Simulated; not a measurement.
# Ti3PdO: one candidate structure, part 2 of 3

Where does Ti3PdO go from the start given, cubic perovskite type (Pm-3m, No. 221)?

DFT PBE, scalar-relativistic, plane waves, PAW. The steps go on from the part before.

**4. The relaxation**

Contents of input.yaml:

```yaml
crystal:
  lattice:
    - [4.7617298554, 0.0, 0.0]
    - [0.0, 4.7617298554, 0.0]
    - [0.0, 0.0, 4.7617298554]
  atoms:
    - { symbol: Ti, position: [0.0, 0.5, 0.5], spin: 0.75 }
    - { symbol: Ti, position: [0.5, 0.0, 0.5], spin: 0.75 }
    - { symbol: Ti, position: [0.5, 0.5, 0.0], spin: 0.75 }
    - { symbol: Pd, position: [0.5, 0.5, 0.5] }
    - { symbol: O, position: [0.0, 0.0, 0.0] }
basis:
  ecutwfc: 420
kpoints:
  mp_grid: { grid: [8, 8, 8] }
hamiltonian:
  xc: pbe
scf:
  occupations: { method: gaussian, width: 0.1 }
output:
  forces: true
  stress: true
  eigenvalues: true
  populations: true
magnetization:
  spin_polarized: true
relax:
  adjacent_minimum: "off"
  f_tol: 0.01
  max_steps: 80
  cell: { stress_tol: 0.05 }
```

Started as:

```console
$ dft run input.yaml --threads 1 --pin off --max-ram 2560MiB --backend cpu --events-out ev --progress --plain --runs-dir out
```

The program printed, shortened:

```text
Warning: RAYON_NUM_THREADS=1 ignored (pool sized by the plan → 1); use --threads N
[...]
Pseudopotentials: kind: paw
Pseudopotential: Ti, paw, valence charge 12, recommended cutoff 420 eV (normal), Ti.paw
Pseudopotential: Pd, paw, valence charge 18, recommended cutoff 420 eV (normal), Pd.paw
Pseudopotential: O, paw, valence charge 6, recommended cutoff 420 eV (normal), O.paw
Functional definition: PBE
[...]
Crystal: 5 atoms, lattice volume = 107.968 Å³
[...]
    - [0.0, 0.0, 4.7617298554]
  atoms:
    - { symbol: Ti, position: [0.0, 0.5, 0.5] }
    - { symbol: Ti, position: [0.5, 0.0, 0.5] }
    - { symbol: Ti, position: [0.5, 0.5, 0.0] }
    - { symbol: Pd, position: [0.5, 0.5, 0.5] }
    - { symbol: O, position: [0.0, 0.0, 0.0] }
--- Löwdin populations: 5 sites ---
  site symbol       q [e]    m [muB]
     0     Ti     11.7607     0.9403
     1     Ti     11.7607     0.9403
     2     Ti     11.7607     0.9403
     3     Pd     17.0213    -0.0312
     4      O      6.7979     0.0168
  spilling = 0.014980 (of n_electrons = 60.000000)
```

It took 51 s on 1 thread of Arm Neoverse V1, shared host; peak memory 0.52 GiB.

Relaxation path:

| step | energy from step 1 (eV/cell) | largest force component (eV/Å) | pressure (GPa) | volume (Å³) |
| --- | --- | --- | --- | --- |
| 1 | 0.0000 | 0.0000 | 0.03 | 107.97 |
| 2 | 0.0000 | 0.0000 | 0.03 | 107.97 |

Step 1 is the start. Step 2 repeats the geometry before it on a plane-wave basis chosen anew for that cell, so its energy need not be comparable with the rows above.

|  | before | after | change |
| --- | --- | --- | --- |
| a (Å) | 4.762 | 4.762 | 0.0 % |
| b (Å) | 4.762 | 4.762 | 0.0 % |
| c (Å) | 4.762 | 4.762 | 0.0 % |
| volume (Å³/atom) | 21.59 | 21.59 | 0.0 % |
| shortest distance (Å) | 2.381 | 2.381 | 0.0 % |
| space group (0.01 Å) | Pm-3m | Pm-3m | same |

Forces and stress were held to the start's 48 operations: a distortion of lower symmetry was not tested.

By site:

| atom | moment in the atom's sphere (μB) | Löwdin electrons |
| --- | --- | --- |
| Ti1 | 0.64 | 11.76 |
| Ti2 | 0.64 | 11.76 |
| Ti3 | 0.64 | 11.76 |
| Pd4 | -0.03 | 17.02 |
| O5 | 0.03 | 6.80 |

The Löwdin counts miss 0.90 of the 60 electrons, which the atomic orbitals do not span, so they are no charges.

**5. A further run, with the input changed**

Changes to input.yaml since step 4:

```diff
@@ -18,14 +18,10 @@
 scf:
-  occupations: { method: gaussian, width: 0.1 }
+  occupations: { method: fermi_dirac, width: 0.3 }
+  n_extra_bands: 0
+  max_iter: 80
 output:
   forces: true
+  eigenvalues: true
   stress: true
-  eigenvalues: true
-  populations: true
 magnetization:
   spin_polarized: true
-relax:
-  adjacent_minimum: "off"
-  f_tol: 0.01
-  max_steps: 80
-  cell: { stress_tol: 0.05 }
```

Started as:

```console
$ dft run input.yaml --threads 1 --pin off --max-ram 2560MiB --backend cpu --events-out ev --progress --plain --runs-dir out
```

The program printed:

```text
Error: inconsistent input (scf.n_extra_bands): n_bands = 30 cannot host the net starting moment |Σ_I m_I| = 2.2500 μB: with N_el = 60 the majority spin channel must hold (N_el + |M|)/2 = 31.1250 electrons at no more than one per band — at least 32 bands (30 bands cap the reachable moment at 2·n_bands − N_el = 0.0000 μB); raise scf.n_extra_bands until at least 32 bands are solved (omitted, it auto-derives to 41)
```

It took 0.08 s on 1 thread of Arm Neoverse V1, shared host; peak memory 0.075 GiB.

**6. Reading the log**

Nothing was computed: the input was turned down at the start. The line that matters: «inconsistent input (scf.n_extra_bands): n_bands = 30 cannot host the net starting moment |Σ_I m_I| = 2.2500 μB: with N_el = 60 the majority spin channel must hold (N_el + |M|)/2 = 31.1250 electrons at no more than one per band ...»

Look at the input: scf.n_extra_bands is 0. Too few bands are solved: occupations with a smearing or a moment need empty bands above the filled ones.

The cure: delete scf.n_extra_bands (the default then holds).

**7. Reference for the rattle test**

Contents of input.yaml:

```yaml
crystal:
  lattice:
    - [4.7617298554, 0.0, 0.0]
    - [0.0, 4.7617298554, 0.0]
    - [0.0, 0.0, 4.7617298554]
  atoms:
    - { symbol: Ti, position: [0.0, 0.5, 0.5], spin: 0.7 }
    - { symbol: Ti, position: [0.5, 0.0, 0.5], spin: 0.7 }
    - { symbol: Ti, position: [0.5, 0.5, 0.0], spin: 0.7 }
    - { symbol: Pd, position: [0.5, 0.5, 0.5] }
    - { symbol: O, position: [0.0, 0.0, 0.0] }
basis:
  ecutwfc: 420
kpoints:
  mp_grid: { grid: [6, 6, 6] }
hamiltonian:
  xc: pbe
scf:
  occupations: { method: gaussian, width: 0.1 }
output:
  forces: true
  stress: true
  eigenvalues: true
  populations: true
magnetization:
  spin_polarized: true
```

Started as:

```console
$ dft run input.yaml --threads 1 --pin off --max-ram 2560MiB --backend cpu --events-out ev --progress --plain --runs-dir out
```

The program printed, shortened:

```text
[...]
SCF converged after 16 iterations
an eigenvalue changed by more than its tolerance at an iteration that met the thresholds in force, so the SCF went on 1 time: the last check found none over its tolerance
Magnetization: 2.7794 μB (31.3897 up, 28.6103 down)
Absolute magnetization: 2.8573 μB (∫|ρ↑−ρ↓|, with the PAW one-centre terms)
[...]
        0.000000       0.014960       0.000000
        0.000000       0.000000       0.014960
  P = ⅓ Tr σ = 0.0150 GPa (0.150 kbar)
--- Band table (eV; the first three rows and the last of 40) ---
[...]
--- Löwdin populations: 5 sites ---
  site symbol       q [e]    m [muB]
     0     Ti     11.7613     0.9329
     1     Ti     11.7613     0.9329
     2     Ti     11.7613     0.9329
     3     Pd     17.0205    -0.0364
     4      O      6.7977     0.0024
  spilling = 0.014964 (of n_electrons = 60.000000)
```

Wall time 22 s (1 thread of Arm Neoverse V1, shared host); peak memory 0.47 GiB.

By site:

| atom | moment in the atom's sphere (μB) | Löwdin electrons |
| --- | --- | --- |
| Ti1 | 0.63 | 11.76 |
| Ti2 | 0.63 | 11.76 |
| Ti3 | 0.63 | 11.76 |
| Pd4 | -0.03 | 17.02 |
| O5 | 0.02 | 6.80 |

The Löwdin counts miss 0.90 of the 60 electrons, which the atomic orbitals do not span, so they are no charges.

(Part 2 of 3 ends here.)
